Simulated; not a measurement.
Born–Oppenheimer molecular dynamics of a periodic cell of 39 atoms, Ba8Na3Re4O24 (host Ba2NaReO6, host structure Fm-3m, one Na atom removed). It starts from an unrelaxed structure (largest force component 2.55 eV/Å).

These are results of an electronic-structure code, DFT r2SCAN, scalar-relativistic, plane waves, PAW, not measurements. Settings: accuracy low, cutoff 500 eV, k mesh 1x1x1, fermi-dirac smearing 0.05 eV, no spin polarisation.

| Item | Value |
| --- | --- |
| ensemble | NVT, Langevin thermostat |
| time step | 1 fs |
| steps asked | 130 |
| set temperature | 500 K |
| friction | 0.02 /fs |
| seed | 664527 |

First frame:

```xyz
39
Lattice="8.5897 0.0000 0.0000 0.0000 8.5897 0.0000 0.0000 0.0000 8.5897" Properties=species:S:1:pos:R:3
Na 0.000 0.000 0.000
Ba 6.442 6.442 6.442
Ba 2.147 2.147 2.147
Re 4.295 4.295 4.295
O 4.295 4.295 6.237
O 4.295 6.237 4.295
O 4.295 2.353 4.295
O 2.353 4.295 4.295
O 4.295 4.295 2.353
O 6.237 4.295 4.295
Na 4.295 4.295 0.000
Ba 2.147 2.147 6.442
Ba 6.442 6.442 2.147
Re 0.000 0.000 4.295
O 0.000 0.000 6.237
O 0.000 1.942 4.295
O 0.000 6.648 4.295
O 6.648 0.000 4.295
O 0.000 0.000 2.353
O 1.942 0.000 4.295
Na 4.295 0.000 4.295
Ba 2.147 6.442 2.147
Ba 6.442 2.147 6.442
Re 0.000 4.295 0.000
O 0.000 4.295 1.942
O 0.000 6.237 0.000
O 0.000 2.353 0.000
O 6.648 4.295 0.000
O 0.000 4.295 6.648
O 1.942 4.295 0.000
Ba 6.442 2.147 2.147
Ba 2.147 6.442 6.442
Re 4.295 0.000 0.000
O 4.295 0.000 1.942
O 4.295 1.942 0.000
O 4.295 6.648 0.000
O 2.353 0.000 0.000
O 4.295 0.000 6.648
O 6.237 0.000 0.000
```

(1) What does the run give?

(2) What happens to the structure?

(3) How do temperature and energy run in time?

## Answers

(1) The run went to its last step.

- steps done: 130
- time covered: 130 fs
- mean temperature over the second half: 459 K
- spread of the potential energy over the second half: 1.7 meV per atom
- mean potential energy of the second half above the start: -1.4 meV per atom

A run of 0.13 ps of so small a system gives no equilibrium averages. Limits of this set-up: coarse k mesh, odd electron count without spin, low accuracy level.

(2) Mean squared displacements from the first frame to the last, about the centre of mass: Na 0.04 Å², Ba 0.02 Å², Re 0.02 Å², O 0.11 Å². Another seed would give other details.

(3) 
| time (fs) | T (K) | potential energy less start (eV) |
| --- | --- | --- |
| 0.0 | 487 | 0.000 |
| 4.0 | 494 | -0.228 |
| 8.0 | 605 | -0.654 |
| 12.0 | 593 | -0.637 |
| 16.0 | 477 | -0.020 |
| 20.0 | 447 | 0.383 |
| 24.0 | 492 | 0.172 |
| 28.0 | 582 | -0.305 |
| 32.0 | 603 | -0.378 |
| 36.0 | 536 | -0.070 |
| 40.0 | 460 | 0.231 |
| 44.0 | 424 | 0.292 |
| 48.0 | 482 | 0.064 |
| 52.0 | 481 | -0.197 |
| 56.0 | 416 | -0.274 |
| 60.0 | 392 | -0.197 |
| 64.0 | 416 | -0.096 |
| 68.0 | 437 | -0.054 |
| 72.0 | 424 | -0.063 |
| 76.0 | 406 | -0.091 |
| 80.0 | 418 | -0.035 |
| 84.0 | 454 | -0.008 |
| 88.0 | 434 | -0.061 |
| 92.0 | 445 | -0.119 |
| 96.0 | 432 | -0.109 |
| 100.0 | 444 | 0.049 |
| 104.0 | 487 | 0.044 |
| 108.0 | 515 | -0.098 |
| 112.0 | 535 | -0.170 |
| 116.0 | 497 | -0.073 |
| 120.0 | 459 | 0.027 |
| 124.0 | 451 | 0.035 |
| 128.0 | 486 | -0.120 |

Run time: 30 min on 4 threads of Arm Neoverse V1, on a shared host, peak memory 1.3 GiB.
